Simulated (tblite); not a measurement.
# One shape, several levels: C2H2BrF3 (2-bromo-1,1,1-trifluoroethane)

We compute a comparison of 3 runs (GFN1-xTB, GFN2-xTB, IPEA1-xTB) of C2H2BrF3 (2-bromo-1,1,1-trifluoroethane). 

The results are computed with tblite 0.8.0.

10 further runs of the same task are left out: 10 set aside as unsound or not needed.

## 1. The molecule

C2H2BrF3: 8 atoms, total charge 0, spin state singlet. SMILES: `FC(F)(F)CBr`. The C5–Br6 distance was set to 2.883 Å, away from the relaxed value. At this shape a bond of the SMILES string is far longer than usual.

Bond lengths: F1–C2 1.332 Å, C2–F3 1.332 Å, C2–F4 1.342 Å, C2–C5 1.510 Å, C5–H7 1.087 Å, C5–H8 1.087 Å. Angles: F1–C2–F3 108.0°, F1–C2–F4 107.6°, F1–C2–C5 112.4°, F3–C2–F4 107.6°, F3–C2–C5 112.5°, F4–C2–C5 108.5°, C2–C5–H7 108.9°, C2–C5–H8 108.9°, H7–C5–H8 110.3°. A long bond or contact: C5–Br6 2.883 Å.

## 2. Energy and forces at GFN1-xTB (run 1)

Input file script.py:

```python
# GFN1-xTB energy and gradient with ASE
import json
import numpy as np
from ase import Atom, Atoms
from tblite.ase import TBLite
from ase.units import kcal, mol as mol_
from ase.units import Debye

mol = Atoms([
    Atom("F", (-0.461184, -1.834142, 0.619849)),
    Atom("C", (0.410426, -1.395812, -0.286961)),
    Atom("F", (1.569836, -1.173022, 0.329499)),
    Atom("F", (0.605966, -2.385402, -1.172471)),
    Atom("C", (-0.091674, -0.180182, -1.028491)),
    Atom("Br", (-0.560950, 2.058650, 0.726410)),
    Atom("H", (-1.029654, -0.429542, -1.518461)),
    Atom("H", (0.652206, 0.115508, -1.764191)),
])
start = mol.get_positions()

mol.calc = TBLite(method="GFN1-xTB", charge=0, accuracy=0.1)
print(f"Energy: {mol.get_potential_energy() / (kcal / mol_):.6f} kcal/mol")
print(f"Dipole: {np.linalg.norm(mol.get_dipole_moment()) / Debye:.4f} D")
for a, q in zip(mol, mol.get_charges()):
    print(f"{a.symbol}{a.index + 1} {q:+.4f}")
print("Forces (eV/angstrom):")
for a, F in zip(mol, mol.get_forces()):
    print(f"{a.symbol:<2} {F[0]:11.6f} {F[1]:11.6f} {F[2]:11.6f}")
json.dump(dict(energy=mol.get_potential_energy(), forces=mol.get_forces().tolist(), dipole=mol.get_dipole_moment().tolist(), charges=mol.get_charges().tolist(),
               symbols=mol.get_chemical_symbols(), start=start.tolist(), final=mol.positions.tolist()), open("results.json", "w"))
```

The run is started by

```
python script.py
```

Standard output:

```text
------------------------------------------------------------
  cycle        total energy    energy error   density error
------------------------------------------------------------
      1     -23.95809868410  -2.4031577E+01   5.3196534E-01
      2     -24.13877388890  -1.8067520E-01   5.7600289E-01
      3     -24.49643111995  -3.5765723E-01   2.6074114E-01
      4     -24.40767528706   8.8755833E-02   1.7461546E-01
      5     -24.21084015551   1.9683513E-01   3.5504706E-01
      6     -24.51928125806  -3.0844110E-01   2.7051264E-02
      7     -24.52058894542  -1.3076874E-03   1.8939247E-02
      8     -24.52152784722  -9.3890179E-04   8.2011758E-03
      9     -24.52171834283  -1.9049561E-04   3.0622917E-03
     10     -24.52174722737  -2.8884547E-05   4.3798030E-04
     11     -24.52174788786  -6.6048139E-07   8.5719729E-05
     12     -24.52174789807  -1.0208954E-08   5.7491508E-05
     13     -24.52174790875  -1.0680061E-08   3.2469125E-07
------------------------------------------------------------

 total:                                   0.004 sec
Energy: -15387.629129 kcal/mol
Dipole: 2.2901 D
F1 -0.2391
C2 +0.6492
F3 -0.2390
F4 -0.2376
C5 -0.0340
Br6 -0.0524
H7 +0.0764
H8 +0.0764
Forces (eV/angstrom):
F    -0.010052   -0.061587    0.018276
C    -0.204485    0.758096    0.299463
F     0.050072   -0.042013    0.010588
F    -0.031373    0.063682   -0.072657
C    -0.033135    0.407625    0.678396
Br    0.435188   -2.060531   -1.592481
H    -0.171364    0.445274    0.338898
H    -0.034850    0.489455    0.319516
```

Wall time 0.14 s (1 thread of Arm Neoverse V2, shared host).

## 3. Energy and forces at GFN2-xTB (run 2)

Input file calc.py:

```python
import json
import numpy as np
from tblite.interface import Calculator
from tblite.interface import symbols_to_numbers

geometry = """
F     -0.461184    -1.834142     0.619849
C      0.410426    -1.395812    -0.286961
F      1.569836    -1.173022     0.329499
F      0.605966    -2.385402    -1.172471
C     -0.091674    -0.180182    -1.028491
Br    -0.560950     2.058650     0.726410
H     -1.029654    -0.429542    -1.518461
H      0.652206     0.115508    -1.764191
"""
lines = [l.split() for l in geometry.strip().splitlines()]
symbols = [l[0] for l in lines]
numbers = np.array(symbols_to_numbers(symbols))
positions = np.array([l[1:4] for l in lines], float) / 0.529177210903

calc = Calculator("GFN2-xTB", numbers, positions, charge=0, uhf=0)
calc.set("accuracy", 0.1)
sp = calc.singlepoint()

print(f"Energy: {sp.get('energy'):.8f} Eh")
eps = np.atleast_2d(sp.get("orbital-energies")) * 27.211386
occ = np.atleast_2d(sp.get("orbital-occupations"))
filled = occ.sum(axis=0) if eps.shape[0] == 1 else occ[0]
homo = np.nonzero(filled > 0.5)[0].max()
print(f"HOMO {eps[0, homo]:.4f} eV")
if homo + 1 < eps.shape[1]:
    print(f"LUMO {eps[0, homo + 1]:.4f} eV, gap {eps[0, homo + 1] - eps[0, homo]:.4f} eV")
mu = sp.get("dipole") * 2.541746
print(f"|mu|: {np.linalg.norm(mu):.4f} D, components " + " ".join(f"{c:.4f}" for c in mu))
q = sp.get("charges")
g = sp.get("gradient")
print("atom     charge      dE/dx        dE/dy        dE/dz   (Eh/bohr)")
for i, s in enumerate(symbols):
    print(f"{s:<2}{i + 1:<3} {q[i]:9.4f} {g[i, 0]:12.7f} {g[i, 1]:12.7f} {g[i, 2]:12.7f}")
print(f"gradient norm {np.linalg.norm(g):.6f} Eh/bohr")
out = {k: np.asarray(sp.get(k)).tolist() for k in ("energy", "gradient", "charges", "dipole", "orbital-energies", "orbital-occupations")}
out.update(symbols=symbols, positions=(positions * 0.529177210903).tolist())
json.dump(out, open("results.json", "w"))
```

The run is started by

```
python calc.py
```

Standard output:

```text
------------------------------------------------------------
  cycle        total energy    energy error   density error
------------------------------------------------------------
      1     -23.07738003739  -2.3160342E+01   2.6847847E-01
      2     -23.02451070285   5.2869335E-02   4.1228004E-01
      3     -23.40063159495  -3.7612089E-01   2.4018594E-01
      4     -23.49573195330  -9.5100358E-02   4.2833563E-02
      5     -23.48076806023   1.4963893E-02   7.9676039E-02
      6     -23.48313941986  -2.3713596E-03   6.8062574E-02
      7     -23.49628908971  -1.3149670E-02   2.0218533E-02
      8     -23.49674111975  -4.5203004E-04   1.6121669E-02
      9     -23.49669596204   4.5157707E-05   1.6116075E-02
     10     -23.49247616098   4.2198011E-03   4.2383126E-02
     11     -23.49687721931  -4.4010583E-03   1.3657094E-02
     12     -23.49737506532  -4.9784601E-04   5.8057408E-04
     13     -23.49736786725   7.1980708E-06   1.6970805E-03
     14     -23.49737562682  -7.7595636E-06   5.1416434E-05
     15     -23.49737549486   1.3195918E-07   2.2306113E-04
     16     -23.49737562940  -1.3454294E-07   2.8394927E-05
     17     -23.49737562751   1.8941435E-09   3.9154738E-05
     18     -23.49737563150  -3.9901167E-09   2.6568532E-06
     19     -23.49737563150  -5.3219651E-12   2.2274766E-06
     20     -23.49737563151  -9.6456176E-12   9.9323300E-07
------------------------------------------------------------

 total:                                   0.005 sec
Energy: -23.49737563 Eh
HOMO -11.8154 eV
LUMO -11.3199 eV, gap 0.4955 eV
|mu|: 2.3441 D, components -0.6106 0.9649 -2.0472
atom     charge      dE/dx        dE/dy        dE/dz   (Eh/bohr)
F 1     -0.1846   -0.0010798    0.0038468   -0.0012991
C 2      0.4950    0.0054260   -0.0205539   -0.0088105
F 3     -0.1845   -0.0017482    0.0036250   -0.0012146
F 4     -0.1875   -0.0005755    0.0023257    0.0012185
C 5     -0.0666    0.0009346   -0.0033186   -0.0009528
Br6     -0.1193   -0.0077956    0.0367643    0.0281991
H 7      0.1238    0.0042166   -0.0107624   -0.0088259
H 8      0.1238    0.0006219   -0.0119269   -0.0083147
gradient norm 0.056707 Eh/bohr
```

It took 0.12 s on 1 thread of Arm Neoverse V2, shared host.

## 4. Energy and gradient at IPEA1-xTB (run 3)

Input file start.xyz:

```xyz
8

F     -0.461184    -1.834142     0.619849
C      0.410426    -1.395812    -0.286961
F      1.569836    -1.173022     0.329499
F      0.605966    -2.385402    -1.172471
C     -0.091674    -0.180182    -1.028491
Br    -0.560950     2.058650     0.726410
H     -1.029654    -0.429542    -1.518461
H      0.652206     0.115508    -1.764191
```

Input file xtb_job.py:

```python
"""IPEA1-xTB energy and gradient"""
import json
import numpy as np
from tblite.interface import Calculator
from tblite.interface import symbols_to_numbers

symbols = list(map(str, np.loadtxt("start.xyz", skiprows=2, usecols=0, dtype=str, ndmin=1)))
numbers = np.array(symbols_to_numbers(symbols))
positions = np.loadtxt("start.xyz", skiprows=2, usecols=(1, 2, 3), ndmin=2) / 0.529177210903

calc = Calculator("IPEA1-xTB", numbers, positions, charge=0, uhf=0)
calc.set("verbosity", 0)
calc.set("accuracy", 0.1)
calc.add("spin-polarization", 1.0)
result = calc.singlepoint()

print(f"Total energy: {result.get('energy') * 27.211386:.8f} eV")
eps = np.atleast_2d(result.get("orbital-energies")) * 27.211386
occ = np.atleast_2d(result.get("orbital-occupations"))
filled = occ.sum(axis=0) if eps.shape[0] == 1 else occ[0]
homo = np.nonzero(filled > 0.5)[0].max()
print(f"HOMO {eps[0, homo]:.4f} eV")
if homo + 1 < eps.shape[1]:
    print(f"LUMO {eps[0, homo + 1]:.4f} eV, gap {eps[0, homo + 1] - eps[0, homo]:.4f} eV")
mu = result.get("dipole") * 2.541746
print(f"dipole: {np.linalg.norm(mu):.4f} D, components " + " ".join(f"{c:.4f}" for c in mu))
q = result.get("charges")
g = result.get("gradient")
print("atom     charge      dE/dx        dE/dy        dE/dz   (Eh/bohr)")
for i, s in enumerate(symbols):
    print(f"{s:<2}{i + 1:<3} {q[i]:9.4f} {g[i, 0]:12.7f} {g[i, 1]:12.7f} {g[i, 2]:12.7f}")
print(f"gradient norm {np.linalg.norm(g):.6f} Eh/bohr")
out = {k: np.asarray(result.get(k)).tolist() for k in ("energy", "gradient", "charges", "dipole", "orbital-energies", "orbital-occupations")}
out.update(symbols=symbols, positions=(positions * 0.529177210903).tolist())
json.dump(out, open("results.json", "w"))
```

The run is started by

```
python xtb_job.py
```

Standard output:

```text
Total energy: -706.00396972 eV
HOMO -11.7524 eV
LUMO -10.6184 eV, gap 1.1340 eV
dipole: 2.8260 D, components -0.7019 1.0251 -2.5383
atom     charge      dE/dx        dE/dy        dE/dz   (Eh/bohr)
F 1     -0.1443    0.0073387    0.0043191   -0.0077221
C 2      0.3413    0.0072234   -0.0253732   -0.0071832
F 3     -0.1443   -0.0101867   -0.0013937   -0.0052269
F 4     -0.1384   -0.0005619    0.0057418    0.0090747
C 5      0.0137    0.0011018   -0.0068933   -0.0077638
Br6     -0.0864   -0.0110517    0.0516652    0.0389678
H 7      0.0792    0.0042907   -0.0136370   -0.0102422
H 8      0.0792    0.0018457   -0.0144289   -0.0099044
gradient norm 0.078526 Eh/bohr
```

Run time: 0.12 s. Hardware: 1 thread of Arm Neoverse V2, shared host.

## 5. Overview of the runs

```csv
run,level,spin polarization,energy (Eh),dipole moment (D),largest force (eV/Å),wall time
1,GFN1-xTB,–,-24.521748,2.29,2.640,0.14 s
2,GFN2-xTB,–,-23.497376,2.34,2.416,0.12 s
3,IPEA1-xTB,1,-25.945168,2.83,3.376,0.12 s
```

## 6. Outcome

| quantity | value |
| --- | --- |
| run 3: total energy | -25.94517 Eh |
| run 3: dipole moment | 2.83 D |
| run 3: HOMO energy | -11.75 eV |
| run 3: LUMO energy | -10.62 eV |
| run 3: HOMO–LUMO gap | 1.13 eV |
| run 3: largest force on an atom | 3.376 eV/Å |

**Reading.** The dipole moment (its size) runs from 2.29 D (GFN1-xTB) to 2.83 D (IPEA1-xTB). Force-field and semi-empirical energies have zeros of their own, so their totals don't compare. All runs together took 0.38 s, the longest 0.14 s.
